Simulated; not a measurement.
# NiMoIrPdW (P3m1): notebook

One crystal, NiMoIrPdW, is run at these levels: PBE+U, revPBE, PBE; tasks: projected density of states, band structure, electric field gradients.

Program: an electronic-structure code. These are calculated values, not measurements. Logs are shortened: lines on timing, memory, paths and dates and some standing lists are left out, and cuts for length are marked.

### Step 1. Starting point

The structure is trigonal, space group P3m1 (No. 156). Conventional cell: a = 4.147 Å, b = 4.147 Å, c = 5.416 Å, α = 90.00°, β = 90.00°, γ = 120.00°. Around Ni (site symmetry 3m) lie 3 W at 2.40 Å and 3 Ir at 2.71 Å. Around Mo (site symmetry 3m) lie 1 W at 2.49 Å and 3 Ir at 2.64 Å and 3 Pd at 2.85 Å. Around Pd (site symmetry 3m) lie 2 Ir at 2.65 to 2.76 Å and 3 W at 2.76 Å and 3 Ni at 2.82 Å and 3 Mo at 2.85 Å. Around Ir (site symmetry 3m) lie 3 Mo at 2.64 Å and 2 Pd at 2.65 to 2.76 Å and 3 Ni at 2.71 Å and 3 W at 2.77 Å. W (site symmetry 3m) has 3 Ni at 2.40 Å and 1 Mo at 2.49 Å as nearest neighbours.

The cell was built by a generator and needn't be a form met in nature.

### Step 2. Projected density of states, PBE+U, collinear spin, ferromagnetic start

input.yaml

```yaml
crystal:
  lattice:
    - [4.1467, 0.0, 0.0]
    - [-2.07335, 3.59115, 0.0]
    - [0.0, 0.0, 5.41629]
  atoms:
    - { symbol: Ni, position: [0.0, 0.0, 0.02221], spin: 1.0 }
    - { symbol: Mo, position: [0.66667, 0.33333, 0.45996], spin: 1.0 }
    - { symbol: Pd, position: [0.33333, 0.66667, 0.74601] }
    - { symbol: Ir, position: [0.33333, 0.66667, 0.25641], spin: 0.6 }
    - { symbol: W, position: [0.66667, 0.33333, 0.99985] }
hamiltonian:
  xc: pbe
  pseudopotentials: { kind: paw }
  hubbard:
    sites:
      - { species: Ir, l: d, u_eff: 6.0 }
      - { species: Mo, l: d, u_eff: 6.0 }
      - { species: Ni, l: d, u_eff: 6.0 }
      - { species: Pd, l: d, u_eff: 6.0 }
      - { species: W, l: d, u_eff: 6.0 }
magnetization:
  spin_polarized: true
kpoints:
  mp_grid: { grid: [7, 7, 5] }
scf:
  occupations: { method: fermi_dirac, width: 0.05 }
  n_extra_bands: 12
output:
  forces: true
  stress: true
  eigenvalues: true
  dos: { projected: true, de: 0.05, nscf_kmesh: { grid: [11, 11, 8] } }
```

Potentials or basis: built-in PAW.

Launch:

```console
$ dft run input.yaml --threads 8 --pin off --max-ram 20480MiB --backend cpu --events-out ev --progress --plain --runs-dir out
```

What it wrote:

```text
Warning: the atoms were moved onto the symmetric positions of the space group found under crystal.symmetry.tolerance 1.0e-5 (fractional; no operation is sought that the atoms, as they stand in a round, miss by more than twice it, and no atom is moved by as much as it), and the run uses the moved positions. Before a round's move an operation carried an atom to 4.15e-5 Å from where it should land, the largest such distance. Atom 1 (counting from 0) moved farthest, by 2.39e-5 Å; the longest move in fractions of the cell, of whichever atom, is 0.47 of the tolerance, in 1 round. To run the atoms as typed, lower crystal.symmetry.tolerance until the operations that they miss are no longer found, or set crystal.symmetry.detect: false (a key that needs symmetry detection or time reversal refuses this as the deck is read). The positions used, in the order of the run's atom list: position: [0.0, 0.0, 0.02221]; position: [0.6666666666666666, 0.3333333333333333, 0.45996]; position: [0.3333333333333333, 0.6666666666666666, 0.74601]; position: [0.3333333333333333, 0.6666666666666666, 0.25641]; position: [0.6666666666666666, 0.3333333333333333, 0.99985]; The lattice was moved too: crystal.lattice keeps the space group found at crystal.symmetry.tolerance 1.0e-5 only nearly: the operation that it misses by the most changes a squared length by the fraction 1.19e-6. The run uses the lattice that is a stretch of the typed one, with no rotation, onto the one that keeps every operation to a double's rounding (on a very oblique basis the stretch itself rounds by more); the deck's lattice vector that moved farthest moved by 1.42e-6 Å. To run the lattice as typed, set crystal.symmetry.tolerance under 1.18e-6, the least fraction by which an operation that the lattice misses changes a squared length (the same key also sets how far an atom may lie from its image, so lowering it can lose operations that the atoms keep only within it), or set crystal.symmetry.detect: false, as for the atoms. crystal.lattice made exact, in Å and degrees: [[4.146701419200567, 0.0, 0.0], [-2.0733507096002834, 3.5911487709366763, 0.0], [0.0, 0.0, 5.41629]]. Pasted over the deck's crystal.lattice, beside positions in fractional coordinates, it runs the same cell (given as lengths and angles, that cell in the form's own orientation, a rigid turn of the misfit's size from the one run here, for which a checkpoint.post_process_only pass over this run's state can be refused: where this run relaxes nothing, give such a pass this deck's own crystal.lattice, as typed; behind a relaxation, as crystal.lattice, the state's own cell, identity.cell in its checkpoint.json), and a matrix so pasted ends this notice, except on a very skew basis of the lattice, where the rounding of the pasted numbers themselves can read as a misfit: the cell is then moved again, and that move is told again. The lattice as run is in this notice's lattice.as_run_ang field (Run.prep()["deck_notices"] in Python, the deck_notice line of an events file, deck_notices of dft run --dry-run=json, or deck_notices in record.json in the deck's checkpoint.write directory).
Warning: RAYON_NUM_THREADS=8 ignored (pool sized by the plan → 8); use --threads N
Ni: projections on atomic orbitals take those of the free atom [Ne] 3s2 3p6 3d8 4s2, of charge +0.00 (hamiltonian.pseudopotentials.projection_atoms); the dataset's partial waves leave at most 1.6e-6 of an orbital's norm unspanned inside its sphere
Mo: projections on atomic orbitals take those of the free atom [Ar 3d10] 4s2 4p6 4d5 5s1, of charge +0.00 (hamiltonian.pseudopotentials.projection_atoms); the dataset's partial waves leave at most 6.0e-6 of an orbital's norm unspanned inside its sphere
Pd: projections on atomic orbitals take those of the free atom [Ar 3d10] 4s2 4p6 4d10, of charge +0.00 (hamiltonian.pseudopotentials.projection_atoms); the dataset's partial waves leave at most 1.0e-5 of an orbital's norm unspanned inside its sphere
Ir: projections on atomic orbitals take those of the free atom [Kr 4d10 4f14] 5s2 5p6 5d7 6s2, of charge +0.00 (hamiltonian.pseudopotentials.projection_atoms); the dataset's partial waves leave at most 8.4e-5 of an orbital's norm unspanned inside its sphere
W: projections on atomic orbitals take those of the free atom [Kr 4d10 4f14] 5s2 5p6 5d4 6s2, of charge +0.00 (hamiltonian.pseudopotentials.projection_atoms); the dataset's partial waves leave at most 6.5e-5 of an orbital's norm unspanned inside its sphere
scf.n_extra_bands = 12 over 41 filled bands (N_el = 81.0): the run solves 53 bands
Engine: dft, x86_64-unknown-linux-gnu
Pseudopotentials: kind: paw
Pseudopotential: Ni, paw, valence charge 18, recommended cutoff 420 eV (normal), Ni.paw
Pseudopotential: Mo, paw, valence charge 14, recommended cutoff 420 eV (normal), Mo.paw
Pseudopotential: Pd, paw, valence charge 18, recommended cutoff 420 eV (normal), Pd.paw
Pseudopotential: Ir, paw, valence charge 17, recommended cutoff 420 eV (normal), Ir.paw
Pseudopotential: W, paw, valence charge 14, recommended cutoff 420 eV (normal), W.paw
Functional definition: PBE
  parameter kappa = 0.804
  parameter beta = 0.06672455060314922
  exchange = pbe_x(kappa = kappa, mu = beta*pi^2/3)
  correlation = pbe_c(beta = beta)
Crystal: 5 atoms, lattice volume = 80.656 Å³
Basis set: ecut = 420 eV, 1573 PW (Γ), exchange–correlation on 60×60×80 points (8 copies of the dense FFT grid, shifted against one another)
Bands: 53, of which v1, the nominal top of the filled ones, is band 41 counted from 1 (40 counted from 0)
Symmetry: 6 space group operations
Space group: P3m1 (ITA 156), of the structure as read, at distance tolerance 4.3e-5 Å
Magnetic group: BNS 156.49 (UNI 1279), of the structure as read, at distance tolerance 4.3e-5 Å
k-points: 32 of 245 (time reversal used)
Non-local potential: Ni, projectors of the file, l = 0: 3, l = 1: 2, l = 2: 3, l = 3: 1
Non-local potential: Mo, projectors of the file, l = 0: 3, l = 1: 2, l = 2: 2, l = 3: 1
Non-local potential: Pd, projectors of the file, l = 0: 2, l = 1: 2, l = 2: 2, l = 3: 1
Non-local potential: Ir, projectors of the file, l = 0: 3, l = 1: 2, l = 2: 2, l = 3: 1
Non-local potential: W, projectors of the file, l = 0: 3, l = 1: 2, l = 2: 2, l = 3: 1
PAW form: soft (Blöchl's): semilocal exchange-correlation on the pseudo side does not see the compensation charge
PAW one-centre angular grid: Ni, 590 points (default); XC on 64 Gauss nodes
PAW one-centre angular grid: Mo, 590 points (default); XC on 64 Gauss nodes
PAW one-centre angular grid: Pd, 590 points (default); XC on 64 Gauss nodes
PAW one-centre angular grid: Ir, 590 points (default); XC on 64 Gauss nodes
PAW one-centre angular grid: W, 590 points (default); XC on 64 Gauss nodes
Initial density: superposition of atomic densities (chi_scale 0.1, normalization cell)
Starting moments: Σ|m| = 2.6 μB on 3 of 5 sites
Initial wavefunctions: pseudopotential atomic-orbital guess
[... 70 lines left out ...]
SCF 3 converged in 2 iterations: F = -40065.929352 eV  dr2 = 1.96e-8
Symmetry: 1 space group operations
k-points: 123 of 245 (time reversal used)
iter 1 solved again at ethr=3.18e-11 eV; its pass at ethr=1.23e-6 eV (dr2=2.57e-8 eV) is discarded
SCF iter   1: F=—  HF=-40065.929352 eV  |F-HF|=—  |Δ(HF+E_count)|=         —  Δρ=2.89e-6 (↑2.89e-6 ↓2.15e-6)  dr2=1.96e-8  dr2_m=1.32e-9  M=2.046 μB ∫|m|=7.670 μB  ethr=3.18e-11  ⟨swp⟩=1.0  Hψ=126006  notcnv=0
spin=Collinear: Kerker preconditioning applied to the charge; magnetization (m = ρ↑ − ρ↓) channel mixes plain (no charge-response kernel on spin).
SCF iter   2: F=—  HF=-40065.929347 eV  |F-HF|=—  |Δ(HF+E_count)|=   4.19e-6  Δρ=6.61e-5 (↑6.61e-5 ↓5.14e-5)  dr2=1.85e-5  dr2_m=2.99e-7  M=2.049 μB ∫|m|=7.673 μB  ethr=1.23e-6  ⟨swp⟩=1.0  Hψ=35275  notcnv=0
SCF iter   3: F=—  HF=-40065.929351 eV  |F-HF|=—  |Δ(HF+E_count)|=   3.82e-6  Δρ=9.04e-6 (↑8.80e-6 ↓9.04e-6)  dr2=3.67e-7  dr2_m=1.69e-8  M=2.047 μB ∫|m|=7.670 μB  ethr=2.59e-8  ⟨swp⟩=1.0  Hψ=27062  notcnv=0
SCF iter   4: F=-40065.929352 eV  HF=-40065.929352 eV  |F-HF|=1.26e-8  |Δ(HF+E_count)|=   3.91e-7  Δρ=1.48e-6 (↑1.48e-6 ↓1.13e-6)  dr2=1.41e-8  dr2_m=1.03e-10  M=2.046 μB ∫|m|=7.670 μB  ethr=1.23e-10  ⟨swp⟩=1.0  Hψ=27060  notcnv=0
an SCF along what the orbitals of the run's state read of its open shells (or to have them read: on a GPU, or by another smearing), with 5 of the crystal's symmetry operations given up (123 k-points in place of 32), reached no lower state that the run goes on to. This is no proof of a minimum
NSCF: frozen V_eff on 270 k-points
SCF converged after 2 iterations
Stability not told: the lowest value that the SCF's own minimisation read on its close, 5.4e-2 (residual 3.1e-3), is positive but too near zero to vouch for directions that it does not look along: no lower mode is shown, and none is ruled out
Magnetization: 2.0463 μB (41.5232 up, 39.4768 down)
Absolute magnetization: 7.6831 μB (∫|ρ↑−ρ↓|, with the PAW one-centre terms)
Spin contamination: 3.0009 ħ² per cell (⟨S²⟩ above its minimum at these occupations)
Per-site moments (μB) at R_I (Å): [(0.9116538351938338, 0.9888286744815441), (2.7270902942717687, 1.0279867916587502), (-0.010808175211086428, 1.0938739283999999), (-0.1431204655763547, 1.0872474875809097), (-1.7554461308096228, 0.9888286744815441)]
Free energy (F): -40065.929352 eV
Harris-Foulkes:  -40065.929352 eV  (|F-HF|=1.36e-8)
Internal energy: -40065.914865 eV  (E = F + TS)
E sigma→0 (E₀):  -40065.922108 eV
Entropy (-TS):   -0.014487 eV (-2.897 meV/atom)
Fermi energy:    18.035540 eV
--- Per-component energies (eV) ---
  E_band       = -888.836994
  E_kinetic    = 2338.301882
  E_local      = -9698.572246  (includes V_loc(G=0)·N_el)
  E_nonlocal   = 1090.565548
  E_hartree    = 3965.823295
  E_xc         = -974.692612
  E_vxc        = -1092.342707  (∫ρ·V_xc dr)
  E_hubbard    = 13.393460  (on-site DFT+U / exact-exchange correction)
  E_vhub       = -83.535159  (the Hubbard potential's part of the band-sum identity)
  E_paw        = -26380.308384  (= ΣΔE_a)
  E_vpaw       = -1374.906176  (= ΣTr[D̂ρ^β])
  E_aug_tail   = 0.000758  (compensation charges beyond the density's cutoff)
  E_ewald      = -10420.426566
  E_smearing   = -0.014487  (= −TS)
  E_closure    = 0.000000  (closes the sum)
  Σ components = -40065.929352   (vs F -40065.929352, Δ=0.00e0)
--- Forces (eV/Å), atoms counted from 1 ---
  atom   1  Ni     0.00000000    -0.13022986     0.24376801
  atom   2  Mo     0.00000000    -0.02369923     3.66275513
  atom   3  Pd     0.00000000    -0.01791826     0.13726805
  atom   4  Ir     0.00000000     0.25625592    -1.71951409
  atom   5  W      0.00000000    -0.08448234    -2.32434304
  max |Σ_I F_I| component: 7.38e-5 eV/Å
--- Stress (GPa, compression-positive) ---
       31.781633      -0.000000      -0.000000
       -0.000000      29.643467       0.840386
       -0.000000       0.840464      32.443246
  P = ⅓ Tr σ = 31.2894 GPa (312.894 kbar)
--- Band table (eV; the first three rows and the last of 144) ---
  k-point 0 ↑: bands = ["-85.2814", "-71.1072", "-64.5779", "-54.9380", "-46.3344", "-46.0783", "-44.6816", "-42.6896", "-30.4063", "-30.3858", "-30.3690", "-28.2549", "-28.1361", "-28.1160", "-19.3938", "-19.0395", "-18.9722", "-16.9457", "-16.9333", "-16.8879", "10.3174", "11.3540", "11.8089", "11.9494", "12.1459", "12.3330", "12.9265", "13.3274", "13.6239", "13.6246", "13.6988", "13.7402", "14.3389", "14.5999", "14.7300", "15.1284", "15.1457", "16.4725", "16.6155", "17.0986", "17.9704", "18.0126", "20.9435", "20.9952", "21.5881", "22.7072", "22.9986", "25.4396", "26.6592", "26.9671", "26.9948", "28.7359", "29.1388"]
  k-point 1 ↑: bands = ["-85.2814", "-71.1049", "-64.5770", "-54.9315", "-46.3344", "-46.0783", "-44.6816", "-42.6949", "-30.4035", "-30.3859", "-30.3688", "-28.2564", "-28.1425", "-28.1163", "-19.3854", "-19.0398", "-18.9505", "-16.9455", "-16.9393", "-16.9231", "10.5463", "11.4239", "11.9357", "12.1798", "12.2580", "12.4368", "12.9251", "13.0246", "13.3786", "13.5027", "13.5279", "14.0625", "14.2467", "14.5361", "14.8436", "14.9988", "15.0846", "16.6182", "16.7391", "16.9575", "17.8404", "17.8763", "20.9533", "21.0071", "21.3688", "22.4461", "22.7345", "24.9662", "26.6357", "27.4773", "27.5028", "28.3001", "29.3013"]
  k-point 2 ↑: bands = ["-85.2814", "-71.1013", "-64.5756", "-54.9211", "-46.3344", "-46.0782", "-44.6816", "-42.7032", "-30.3989", "-30.3861", "-30.3683", "-28.2592", "-28.1525", "-28.1167", "-19.3730", "-19.0403", "-18.9117", "-17.0014", "-16.9452", "-16.9303", "11.0182", "11.5616", "12.2599", "12.4878", "12.5531", "12.7688", "12.7865", "12.8480", "12.9837", "13.1730", "13.1978", "13.6700", "14.3915", "14.6021", "14.8289", "15.0053", "15.1471", "16.6394", "16.8917", "16.9479", "17.5850", "17.5911", "20.7309", "20.9849", "21.0323", "22.0726", "22.3648", "25.0882", "26.7877", "27.5856", "28.4041", "28.5258", "28.5360"]
  k-point 71 ↓: bands = ["-84.1327", "-71.1832", "-64.5956", "-55.9886", "-44.8815", "-44.6221", "-44.2042", "-40.5745", "-30.4176", "-30.4048", "-30.3888", "-28.3349", "-28.2717", "-28.2275", "-20.6392", "-20.5074", "-20.4520", "-14.7161", "-14.5032", "-14.4897", "11.1170", "11.6753", "12.2346", "12.2820", "12.7413", "12.8900", "13.3247", "13.6143", "13.8303", "14.2343", "14.3872", "14.7075", "15.0185", "15.2636", "15.5966", "15.9047", "16.4658", "16.8605", "17.3499", "18.6463", "18.8825", "19.9261", "20.4745", "21.1199", "22.0610", "23.1709", "23.3832", "23.8744", "24.1447", "24.7516", "26.5878", "27.5893", "29.2876"]
Occupation matrices written to <dir>
```

It took 88 s on 8 threads of Intel Xeon 6975P-C (Granite Rapids), shared host; peak memory 3.5 GiB.

What came out:

```yaml
Free_energy: -40065.9294 eV
Pressure: 31.3 GPa
Largest_force: 3.663 eV/Å
Band_gap_on_the_k_mesh: none (metal or under the smearing width)
Net_moment: 2.05 μB per cell
Absolute_moment: 7.68 μB per cell
Site_moments: Ni +0.91; Mo +2.73; Pd -0.01; Ir -0.14; W -1.76 μB
Density_of_states_at_the_Fermi_level: 1.71 states/eV per cell
```

Forces on the atoms (eV/Å):
```
Ni   0.000 -0.130  0.244
Mo   0.000 -0.024  3.663
Pd   0.000 -0.018  0.137
Ir   0.000  0.256 -1.720
W    0.000 -0.084 -2.324
```

Levels at points of the mesh, in eV from the Fermi level:
Spin up:
```
           k point  band 39  band 40  band 41  band 42  band 43  band 44  band 45  band 46
(0.00, 0.00, 0.00)    -1.42    -0.94    -0.07    -0.02     2.91     2.96     3.55     4.67
```
Spin down:
| k point | band 37 | band 38 | band 39 | band 40 | band 41 | band 42 | band 43 | band 44 |
| --- | --- | --- | --- | --- | --- | --- | --- | --- |
| (0.00, 0.00, 0.00) | -1.70 | -1.25 | -0.06 | 0.26 | 1.14 | 2.18 | 3.33 | 5.18 |

States per cell in windows of 0.5 eV (zero at the Fermi level; states under -8 eV left out):
```
from (eV)    up  down  Ni 3d up  Pd 4d down  Pd 4d up  Ni 3d down  Mo 4d up  Ir 5d down
     -8.0  0.01  0.06      0.00        0.00      0.00        0.00      0.00        0.00
     -7.5  0.11  0.26      0.01        0.03      0.00        0.03      0.00        0.02
     -7.0  0.46  0.61      0.09        0.11      0.07        0.09      0.06        0.08
     -6.5  1.71  0.96      0.85        0.21      0.25        0.16      0.20        0.15
     -6.0  1.98  2.00      0.43        0.53      0.51        0.31      0.42        0.27
     -5.5  2.39  1.47      0.74        0.57      0.68        0.19      0.42        0.18
     -5.0  2.51  1.58      0.92        0.70      0.63        0.30      0.49        0.19
     -4.5  2.42  2.05      0.84        0.76      0.73        0.63      0.41        0.31
     -4.0  1.56  2.20      0.32        0.64      0.48        0.69      0.35        0.48
     -3.5  1.96  1.67      0.29        0.36      0.61        0.34      0.57        0.47
     -3.0  1.39  1.54      0.17        0.23      0.27        0.39      0.32        0.44
     -2.5  1.02  1.16      0.06        0.14      0.14        0.27      0.22        0.44
     -2.0  0.95  1.19      0.05        0.15      0.12        0.19      0.20        0.48
     -1.5  0.75  1.08      0.03        0.13      0.08        0.13      0.17        0.34
     -1.0  1.06  0.93      0.02        0.12      0.08        0.07      0.28        0.30
     -0.5  1.18  0.66      0.02        0.08      0.08        0.06      0.35        0.19
      0.0  0.43  0.47      0.01        0.03      0.02        0.05      0.07        0.06
      0.5  0.14  0.60      0.00        0.03      0.01        0.06      0.03        0.07
      1.0  0.28  0.53      0.00        0.02      0.01        0.06      0.04        0.06
      1.5  0.52  0.43      0.01        0.01      0.02        0.07      0.06        0.03
      2.0  0.60  0.88      0.01        0.02      0.02        0.45      0.04        0.04
      2.5  0.91  0.71      0.01        0.01      0.03        0.24      0.05        0.02
      3.0  0.87  0.62      0.01        0.02      0.03        0.06      0.04        0.03
      3.5  1.05  0.57      0.03        0.01      0.03        0.04      0.03        0.02
      4.0  1.03  0.42      0.03        0.01      0.02        0.02      0.04        0.02
      4.5  0.54  0.70      0.01        0.01      0.01        0.01      0.02        0.04
      5.0  0.57  1.23      0.01        0.02      0.01        0.01      0.02        0.06
      5.5  0.43  1.35      0.00        0.01      0.00        0.01      0.01        0.06
      6.0  0.34  0.69      0.00        0.00      0.00        0.00      0.01        0.03
      6.5  0.32  0.50      0.00        0.00      0.00        0.00      0.01        0.02
      7.0  0.30  0.45      0.00        0.00      0.00        0.00      0.01        0.01
      7.5  0.21  0.35      0.00        0.00      0.00        0.00      0.00        0.01
```

Eigenvalues of the final occupation matrices:
```csv
site,spin,trace,eigenvalues
site 1,1,4.84,0.95 0.95 0.97 0.98 0.98
site 1,2,3.86,0.09 0.91 0.92 0.96 0.98
site 2,1,4.51,0.86 0.87 0.90 0.94 0.94
site 2,2,0.54,0.08 0.09 0.12 0.12 0.14
site 3,1,4.76,0.93 0.95 0.95 0.96 0.96
site 3,2,4.78,0.94 0.95 0.96 0.96 0.97
site 4,1,4.20,0.75 0.82 0.82 0.90 0.90
site 4,2,4.36,0.78 0.87 0.89 0.91 0.91
site 5,1,1.03,0.17 0.18 0.22 0.23 0.23
site 5,2,3.89,0.38 0.84 0.88 0.90 0.90
```

Caveat: the magnetic or orbital state may not be the lowest; the pressure on the cell as given is tens of GPa; the U is typed as a test and isn't derived for this compound; forces of over 1 eV/Å show positions far from the minimum, so gaps and moduli don't describe the material at rest. The state reached can hang on the start; a lower one may exist.

(Continued in part 2 of 2.)
